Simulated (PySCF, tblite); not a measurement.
# C5H16AsNSi: geometry, infrared bands and NMR shifts

Aim: predict the infrared bands and NMR shifts of C5H16AsNSi (`CN[SiH2][AsH]C(C)(C)C`).

Computed with tblite 0.8.0 and PySCF 2.14.0, with density-fitted response routines of our own, on a single molecule in the gas phase. Atoms are numbered from 0 throughout.

## Step 1: Starting geometry

24 atoms, charge 0, multiplicity 1; geometry from: force field or distance geometry start.

Bonds of the start (Å): C0–N1 1.45, N1–Si2 1.78, Si2–As3 2.30, As3–C4 1.94, C4–C5 1.52, C4–C6 1.53, C4–C7 1.51, C0–H8 1.11, C0–H9 1.10, C0–H10 1.11, N1–H11 1.04, Si2–H12 1.46, Si2–H13 1.46, As3–H14 1.57, C5–H15 1.10, C5–H16 1.11, C5–H17 1.12, C6–H18 1.10, C6–H19 1.12, C6–H20 1.10, C7–H21 1.11, C7–H22 1.11, C7–H23 1.13.

## Step 2: Relaxing the molecule with GFN2-xTB

What the job is given:

```
{"job": {"kind": "relax", "xc": "GFN2-xTB", "basis": "xTB"}, "charge": 0, "multiplicity": 1}
C      4.344400    -0.290500    -0.193300
N      3.040200    -0.343100     0.432700
Si     1.773300     0.480100    -0.499500
As    -0.086000    -0.871800    -0.522800
C     -1.780200     0.032400    -0.245200
C     -2.314600    -0.384900     1.110800
C     -2.747000    -0.573300    -1.264300
C     -1.713000     1.535400    -0.356400
H      4.573100    -1.217100    -0.754600
H      4.482400     0.601900    -0.814900
H      5.087800    -0.222100     0.629600
H      2.760900    -1.303000     0.733800
H      2.241200     0.699400    -1.869900
H      1.532500     1.806500     0.066700
H      0.098200    -1.921200     0.625600
H     -3.404900    -0.298700     1.205000
H     -1.747800     0.204100     1.858300
H     -2.007300    -1.455800     1.250100
H     -2.193100    -1.143400    -2.024800
H     -3.412800    -1.286200    -0.717800
H     -3.383500     0.199700    -1.728800
H     -1.340700     1.960600     0.603100
H     -1.065000     1.852500    -1.200200
H     -2.749800     1.958200    -0.482100
```

The run is started by

```bash
> OMP_NUM_THREADS=1 python probes_run.py task.json out
```

This one command runs all jobs of the session in turn.

The program printed:

```text
step      E/eV     max force
  0    -703.51756    2.636
  1    -703.80070    1.918
  2    -704.00593    1.013
  3    -704.10419    0.714
  4    -704.19165    0.625
  5    -704.22911    0.492
  6    -704.26165    0.416
  7    -704.28703    0.467
  8    -704.31865    0.590
  9    -704.34662    0.396
 10    -704.36693    0.277
 11    -704.38243    0.272
 12    -704.40155    0.429
 13    -704.42438    0.394
 14    -704.44536    0.436
 15    -704.46109    0.388
 16    -704.47496    0.268
 17    -704.48821    0.262
 18    -704.49985    0.208
 19    -704.51010    0.256
 20    -704.52029    0.275
 21    -704.53196    0.290
 22    -704.54459    0.257
 23    -704.55631    0.258
 24    -704.56687    0.218
 25    -704.57701    0.235
 26    -704.58596    0.220
 27    -704.59388    0.205
 28    -704.60059    0.153
 29    -704.60678    0.222
 30    -704.61327    0.193
 31    -704.62166    0.276
 32    -704.62851    0.267
 33    -704.63484    0.197
 34    -704.63957    0.150
 35    -704.64491    0.208
 36    -704.65221    0.308
 37    -704.66246    0.333
 38    -704.67232    0.265
 39    -704.68032    0.194
 40    -704.68633    0.190
 41    -704.69467    0.248
 42    -704.70298    0.267
 43    -704.70910    0.153
 44    -704.71232    0.146
 45    -704.71493    0.137
 46    -704.71749    0.162
 47    -704.72064    0.110
 48    -704.72314    0.093
 49    -704.72515    0.132
 50    -704.72763    0.144
 51    -704.73058    0.131
 52    -704.73395    0.122
 53    -704.73743    0.104
 54    -704.74059    0.120
 55    -704.74293    0.101
 56    -704.74453    0.089
 57    -704.74584    0.094
 58    -704.74714    0.094
 59    -704.74856    0.081
 60    -704.75026    0.085
 61    -704.75153    0.081
 62    -704.75313    0.086
 63    -704.75453    0.080
 64    -704.75581    0.087
 65    -704.75708    0.105
 66    -704.75846    0.089
 67    -704.75965    0.075
 68    -704.76059    0.075
 69    -704.76147    0.072
 70    -704.76254    0.089
 71    -704.76366    0.083
 72    -704.76450    0.056
 73    -704.76501    0.053
 74    -704.76551    0.048
 75    -704.76622    0.069
 76    -704.76710    0.084
 77    -704.76808    0.112
 78    -704.76907    0.099
 79    -704.77008    0.070
 80    -704.77102    0.074
 81    -704.77190    0.069
 82    -704.77266    0.077
 83    -704.77353    0.067
 84    -704.77457    0.078
 85    -704.77557    0.073
 86    -704.77629    0.059
 87    -704.77678    0.054
 88    -704.77720    0.046
 89    -704.77768    0.046
 90    -704.77815    0.045
 91    -704.77856    0.043
 92    -704.77896    0.040
 93    -704.77942    0.053
 94    -704.77989    0.049
 95    -704.78029    0.042
 96    -704.78057    0.026
 97    -704.78077    0.025
 98    -704.78097    0.031
 99    -704.78121    0.043
100    -704.78146    0.040
101    -704.78167    0.022
102    -704.78181    0.022
103    -704.78194    0.025
104    -704.78210    0.033
105    -704.78234    0.029
106    -704.78260    0.029
107    -704.78284    0.028
108    -704.78306    0.034
109    -704.78328    0.034
110    -704.78354    0.026
111    -704.78381    0.029
112    -704.78409    0.037
113    -704.78439    0.045
114    -704.78473    0.041
115    -704.78511    0.047
116    -704.78547    0.038
117    -704.78578    0.038
118    -704.78607    0.033
119    -704.78635    0.034
120    -704.78663    0.038
121    -704.78694    0.050
122    -704.78731    0.050
123    -704.78769    0.044
124    -704.78804    0.037
125    -704.78837    0.043
126    -704.78872    0.050
127    -704.78915    0.042
128    -704.78968    0.041
129    -704.79026    0.067
130    -704.79081    0.060
131    -704.79128    0.052
132    -704.79164    0.040
133    -704.79193    0.041
134    -704.79220    0.056
135    -704.79264    0.070
136    -704.79324    0.062
137    -704.79392    0.060
138    -704.79451    0.052
139    -704.79503    0.058
140    -704.79553    0.050
141    -704.79604    0.047
142    -704.79650    0.047
143    -704.79701    0.060
144    -704.79761    0.061
145    -704.79831    0.059
146    -704.79890    0.070
147    -704.79955    0.063
148    -704.80026    0.078
149    -704.80127    0.070
150    -704.80214    0.085
151    -704.80290    0.086
152    -704.80328    0.126
153    -704.80459    0.077
154    -704.80561    0.060
155    -704.80660    0.077
156    -704.80793    0.131
157    -704.80959    0.131
158    -704.81224    0.127
159    -704.81438    0.110
160    -704.81638    0.133
161    -704.81836    0.095
162    -704.82103    0.095
163    -704.82262    0.103
164    -704.82534    0.108
165    -704.82913    0.114
166    -704.83220    0.115
167    -704.83574    0.139
168    -704.84140    0.200
169    -704.84765    0.283
170    -704.85346    0.184
171    -704.85900    0.157
172    -704.86321    0.117
173    -704.86557    0.103
174    -704.86804    0.156
175    -704.87055    0.147
176    -704.87311    0.103
177    -704.87592    0.093
178    -704.87778    0.080
179    -704.87944    0.072
180    -704.88080    0.090
181    -704.88176    0.068
182    -704.88255    0.056
183    -704.88300    0.045
184    -704.88332    0.042
185    -704.88358    0.029
186    -704.88385    0.031
187    -704.88407    0.029
188    -704.88434    0.030
189    -704.88467    0.039
190    -704.88506    0.039
191    -704.88547    0.041
192    -704.88588    0.045
193    -704.88625    0.041
194    -704.88657    0.038
195    -704.88682    0.033
196    -704.88702    0.034
197    -704.88719    0.027
198    -704.88736    0.024
199    -704.88753    0.024
200    -704.88775    0.033
201    -704.88800    0.040
202    -704.88826    0.031
203    -704.88850    0.029
204    -704.88873    0.031
205    -704.88900    0.035
206    -704.88936    0.040
207    -704.88972    0.032
208    -704.89001    0.033
209    -704.89021    0.034
210    -704.89038    0.029
211    -704.89052    0.022
212    -704.89060    0.016
213    -704.89065    0.015
214    -704.89071    0.022
215    -704.89079    0.028
216    -704.89090    0.025
217    -704.89101    0.020
218    -704.89111    0.025
219    -704.89121    0.019
220    -704.89131    0.025
221    -704.89141    0.020
222    -704.89150    0.017
223    -704.89158    0.017
224    -704.89168    0.021
225    -704.89181    0.030
226    -704.89196    0.031
227    -704.89212    0.027
228    -704.89226    0.024
229    -704.89238    0.025
230    -704.89248    0.024
231    -704.89256    0.014
232    -704.89264    0.014
233    -704.89270    0.014
234    -704.89277    0.018
235    -704.89283    0.020
236    -704.89290    0.019
237    -704.89298    0.015
238    -704.89309    0.019
239    -704.89321    0.018
240    -704.89330    0.018
241    -704.89337    0.019
242    -704.89341    0.023
243    -704.89347    0.023
244    -704.89353    0.017
245    -704.89358    0.015
246    -704.89362    0.014
247    -704.89366    0.015
248    -704.89370    0.018
249    -704.89374    0.017
250    -704.89377    0.013
251    -704.89379    0.010
252    -704.89381    0.011
253    -704.89382    0.009
```

Relaxation path: (not every step is listed)

| step | energy from step 0 (eV) | largest force (eV/Å) |
| --- | --- | --- |
| 0 | 0.0000 | 2.6356 |
| 1 | -0.2831 | 1.9180 |
| 2 | -0.4884 | 1.0134 |
| 3 | -0.5866 | 0.7140 |
| 4 | -0.6741 | 0.6254 |
| 5 | -0.7115 | 0.4925 |
| 6 | -0.7441 | 0.4161 |
| 7 | -0.7695 | 0.4669 |
| 8 | -0.8011 | 0.5902 |
| 32 | -1.1110 | 0.2666 |
| 56 | -1.2270 | 0.0892 |
| 80 | -1.2535 | 0.0740 |
| 104 | -1.2645 | 0.0332 |
| 128 | -1.2721 | 0.0407 |
| 152 | -1.2857 | 0.1259 |
| 176 | -1.3555 | 0.1027 |
| 200 | -1.3702 | 0.0334 |
| 224 | -1.3741 | 0.0212 |
| 248 | -1.3761 | 0.0177 |
| 249 | -1.3762 | 0.0173 |
| 250 | -1.3762 | 0.0132 |
| 251 | -1.3762 | 0.0105 |
| 252 | -1.3763 | 0.0110 |
| 253 | -1.3763 | 0.0086 |

Distances of close pairs at the start and the end, largest changes first:

| bond | before (Å) | after (Å) | change (Å) |
| --- | --- | --- | --- |
| As3–C4 | 1.940 | 2.019 | +0.079 |
| N1–Si2 | 1.775 | 1.722 | -0.054 |
| As3–H14 | 1.567 | 1.513 | -0.054 |
| C7–H23 | 1.127 | 1.091 | -0.035 |
| N1–H11 | 1.044 | 1.011 | -0.033 |
| C5–H17 | 1.123 | 1.092 | -0.031 |
| C6–H19 | 1.118 | 1.092 | -0.026 |
| C7–H21 | 1.114 | 1.091 | -0.023 |

The final coordinates are the input of the step that follows.

## Step 3: Vibrational analysis with GFN2-xTB

What the job is given:

```
{"job": {"kind": "ir", "xc": "GFN2-xTB", "basis": "xTB"}, "charge": 0, "multiplicity": 1}
C      4.159814    -0.465182    -0.860532
N      2.893928    -0.814141    -0.272106
Si     1.591710     0.307492    -0.171249
As    -0.082212    -0.927774     0.858044
C     -1.707390    -0.039250     0.054871
C     -2.921411    -0.481828     0.871441
C     -1.859423    -0.530434    -1.381551
C     -1.614858     1.481421     0.079121
H      4.687584    -1.361912    -1.190463
H      3.971594     0.167287    -1.724699
H      4.809479     0.086018    -0.171113
H      3.002174    -1.478365     0.481955
H      1.349076     0.686268    -1.577454
H      1.948178     1.586745     0.490831
H     -0.087860    -0.041326     2.084050
H     -3.841688    -0.061176     0.464303
H     -2.821452    -0.153059     1.907201
H     -3.008691    -1.569926     0.864993
H     -1.002827    -0.227854    -1.984464
H     -1.929279    -1.619900    -1.403339
H     -2.761236    -0.122112    -1.839268
H     -1.455596     1.838515     1.097389
H     -0.792820     1.833946    -0.542141
H     -2.538529     1.926310    -0.294799
```

The program printed:

```text
mode    cm-1     km/mol
  1      22.7      0.77
  2      64.9      0.16
  3      82.3      0.82
  4      98.5      0.92
  5     143.6      0.07
  6     157.8      2.41
  7     216.6      0.05
  8     228.1      0.17
  9     238.3      0.20
 10     258.8      0.58
 11     270.7      1.33
 12     273.7      4.45
 13     292.6      5.78
 14     385.9      0.12
 15     387.1      3.05
 16     411.4     15.28
 17     438.6     37.28
 18     498.2     89.54
 19     531.9      5.92
 20     598.6     36.93
 21     662.1     26.55
 22     726.6     38.13
 23     730.9    462.33
 24     808.5     76.34
 25     844.6    259.19
 26     859.6      4.21
 27     961.1      0.05
 28     964.8      0.63
 29     967.6      0.04
 30    1028.9      0.98
 31    1031.8      4.01
 32    1064.3     40.25
 33    1111.2      3.23
 34    1160.4     96.63
 35    1189.5     28.05
 36    1224.3      6.36
 37    1233.8      3.66
 38    1359.9     73.47
 39    1401.3      7.08
 40    1404.6      6.42
 41    1423.0      2.79
 42    1424.3      2.06
 43    1483.5      0.18
 44    1485.3      2.17
 45    1488.9      0.22
 46    1493.8      3.49
 47    1501.9      1.83
 48    1502.5      4.83
 49    1504.3      6.54
 50    1504.8      1.44
 51    1837.3    692.50
 52    2055.3    455.38
 53    2129.7    240.12
 54    2902.9     79.41
 55    2973.2      3.41
 56    2974.1     69.51
 57    2976.9     22.94
 58    2979.7     24.55
 59    2982.5     83.76
 60    2987.6     22.01
 61    2990.6     90.11
 62    2993.9     85.03
 63    2999.7     27.11
 64    3016.0     44.24
 65    3033.3     27.29
 66    3411.4     10.82
```

Which atoms move in the most intense modes:

| cm⁻¹ | km/mol | atoms |
| --- | --- | --- |
| 498 | 89.5 | H11 68 %, N1 16 % |
| 731 | 462.3 | H12 43 %, H13 26 %, H14 19 % |
| 845 | 259.2 | H12 48 %, H13 45 % |
| 1160 | 96.6 | N1 43 %, C0 36 %, H11 15 % |
| 1837 | 692.5 | H14 98 % |
| 2055 | 455.4 | H13 90 % |
| 2130 | 240.1 | H12 91 % |
| 2991 | 90.1 | H21 38 %, H20 24 %, H18 15 % |

## Step 4: Shielding tensors: PBE0/pcSseg-1

Settings changed since step 3:

```diff
@@ -1,2 +1,2 @@
-{"job": {"kind": "ir", "xc": "GFN2-xTB", "basis": "xTB"}, "charge": 0, "multiplicity": 1}
+{"job": {"kind": "nmr", "xc": "PBE0", "basis": "pcSseg-1"}, "charge": 0, "multiplicity": 1}
 C      4.159814    -0.465182    -0.860532
```

With the program's defaults for keys left out, this is: GIAO PBE0/pcSseg-1 NMR shielding, non-relativistic, gas phase.

The program printed:

```text
coarse grid: 84320 points
cycle   1  E = -2779.2387953826  dE = -2.754e-01  |g| = 8.326e-01  |ddm| = 4.276e+00
cycle   2  E = -2779.2026580840  dE =  3.614e-02  |g| = 7.975e-01  |ddm| = 1.151e+00
cycle   3  E = -2779.3102715897  dE = -1.076e-01  |g| = 1.800e-01  |ddm| = 8.382e-01
cycle   4  E = -2779.3173605007  dE = -7.089e-03  |g| = 4.563e-02  |ddm| = 2.009e-01
cycle   5  E = -2779.3177466568  dE = -3.862e-04  |g| = 8.868e-03  |ddm| = 3.585e-02
cycle   6  E = -2779.3177646313  dE = -1.797e-05  |g| = 2.065e-03  |ddm| = 1.112e-02
cycle   7  E = -2779.3177654602  dE = -8.289e-07  |g| = 9.808e-04  |ddm| = 3.253e-03
final grid: 177984 points
cycle   8  E = -2779.3178948106  dE =  2.780e-07  |g| = 1.549e-03  |ddm| = 3.287e-03
cycle   9  E = -2779.3178938114  dE =  9.992e-07  |g| = 2.496e-03  |ddm| = 4.029e-03
cycle  10  E = -2779.3178954425  dE = -1.631e-06  |g| = 9.571e-05  |ddm| = 2.486e-03
cycle  11  E = -2779.3178954443  dE = -1.785e-09  |g| = 8.457e-06  |ddm| = 7.711e-05
cycle  12  E = -2779.3178954443  dE = -1.864e-11  |g| = 2.474e-06  |ddm| = 1.214e-05
converged SCF energy = -2779.3178954443

GIAO shielding tensors (ppm)
atom      isotropic    diamagn.    paramagn.     s11        s22        s33       span
  0 C      151.984     238.539     -86.555    128.233    139.863    187.855     59.622
  1 N      247.908     325.233     -77.324    211.565    246.865    285.296     73.731
  2 Si     381.195     882.288    -501.093    328.912    348.673    466.001    137.089
  3 As    1599.359    2880.754   -1281.395   1372.766   1462.293   1963.017    590.251
  4 C      147.952     244.080     -96.128    136.124    141.935    165.798     29.674
  5 C      150.217     247.731     -97.514    129.058    137.401    184.192     55.134
  6 C      156.193     249.295     -93.102    139.588    144.100    184.891     45.303
  7 C      147.030     249.416    -102.386    123.310    137.100    180.680     57.370
  8 H       28.670      25.225       3.445     23.266     26.357     36.387     13.121
  9 H       29.086      27.141       1.945     24.855     27.374     35.030     10.175
 10 H       28.764      25.282       3.482     23.359     26.535     36.398     13.039
 11 H       32.089      35.128      -3.040     21.127     34.270     40.868     19.741
 12 H       26.654      32.040      -5.387     22.981     26.971     30.010      7.029
 13 H       26.269      31.372      -5.103     21.942     25.557     31.307      9.365
 14 H       28.689      33.496      -4.806     21.784     25.829     38.455     16.671
 15 H       30.621      30.438       0.183     26.772     27.414     37.678     10.907
 16 H       30.276      31.008      -0.731     25.725     28.730     36.375     10.651
 17 H       30.081      31.060      -0.979     25.854     28.199     36.189     10.335
 18 H       29.981      32.230      -2.249     24.494     30.037     35.411     10.917
 19 H       30.249      32.265      -2.017     26.048     28.240     36.458     10.410
 20 H       30.708      31.710      -1.002     26.906     27.592     37.626     10.720
 21 H       30.079      32.707      -2.629     25.831     28.786     35.619      9.789
 22 H       30.220      32.556      -2.335     25.179     30.482     35.000      9.821
 23 H       30.528      32.033      -1.506     26.312     27.390     37.880     11.568
```

Wall time 2 min (1 thread of Arm Neoverse N1, shared host); peak memory 1.2 GiB.

Shifts follow as δ = σ(reference) − σ, with reference shieldings (ppm) from runs at the same level and on the same kind of geometry: ¹H TMS 31.72, ¹³C TMS 186.9, ²⁹Si TMS 349.2, ¹⁵N NH3 267.7, ⁷⁵As AsH3 1989. The references are single molecules in the gas phase, so shifts against H2O, NH3, PH3, H3PO4 or CFCl3 are not on the usual liquid scales and can be off by tens of ppm. Shifts against hydride references such as AlH4− lie on their own scale. Atoms listed in one row are averaged.

| atoms | environment | σ (ppm) | δ (ppm) |
| --- | --- | --- | --- |
| C4 | fully substituted sp3 carbon bonded to As | 148.0 | 39.0 |
| C5, C6, C7 | methyl carbon | 151.1 | 35.8 |
| C0 | methyl carbon bonded to N | 152.0 | 34.9 |
| H12, H13 | hydrogen on a silicon bonded to As, N | 26.46 | 5.26 |
| H14 | hydrogen on an arsenic bonded to C, Si | 28.69 | 3.03 |
| H8, H9, H10 | hydrogen on a methyl carbon bonded to N | 28.84 | 2.88 |
| H15, H16, H17, H18, H19 and 4 more | hydrogen on a methyl carbon | 30.30 | 1.41 |
| H11 | hydrogen on a nitrogen bonded to C, Si | 32.09 | -0.37 |
| N1 | nitrogen bonded to C, Si, H | 247.9 | 19.8 |
| Si2 | silicon bonded to As, N, 2 H | 381.2 | -32.0 |
| As3 | arsenic bonded to C, Si, H | 1599 | 389 |

Charges from the same density, by scheme (e):

| atoms | Mulliken | IAO | Hirshfeld | ESP fit |
| --- | --- | --- | --- | --- |
| C0 | -0.09 | -0.30 | -0.07 | -0.14 |
| N1 | -0.68 | -0.67 | -0.25 | -0.68 |
| Si2 | 0.65 | 0.66 | 0.28 | 0.67 |
| As3 | -0.15 | 0.06 | 0.08 | -0.45 |
| C4 | -0.73 | -0.07 | -0.01 | 0.69 |
| C5, C6, C7 | -0.14 | -0.41 | -0.12 | -0.49 |

Mayer bond orders: C0–N1 0.97, N1–Si2 1.00, Si2–As3 0.91, As3–C4 0.96, C4–C5 0.99, C4–C6 0.99, C4–C7 0.99.

## Step 5: Results

| quantity | value |
| --- | --- |
| strongest single infrared mode (GFN2-xTB) | 1837 cm⁻¹, 692 km/mol |
| zero-point energy (GFN2-xTB) | 123.5 kcal/mol |
| ¹³C shifts against TMS (PBE0/pcSseg-1, means over atoms taken as alike) | 39.0, 35.8, 34.9 ppm |
| ¹H shifts against TMS (PBE0/pcSseg-1, means over atoms taken as alike) | 5.26, 3.03, 2.88, 1.41, -0.37 ppm |
| ¹⁵N shifts against NH3 (PBE0/pcSseg-1) | 19.8 ppm |
| ²⁹Si shifts against TMS (PBE0/pcSseg-1) | -32.0 ppm |
| ⁷⁵As shifts against AsH3 (PBE0/pcSseg-1) | 389 ppm |

The optimisation took 253 steps and gained 1.376 eV; among the close pairs (by a distance rule), As3–C4 changed most, from 1.940 to 2.019 Å. All 66 modes are real, so the xTB geometry is a minimum. The strongest single mode, at 1837 cm⁻¹, moves mainly H14. GFN2-xTB is a fitted tight-binding method: band positions and strengths are rough. Its intensities can rank the bands wrongly. At PBE0/pcSseg-1: The widest tensor belongs to As3: span 590 ppm, with a paramagnetic part of -1281 ppm. Spin-orbit coupling is left out, which matters for shieldings and couplings at and beside the heavy atoms.
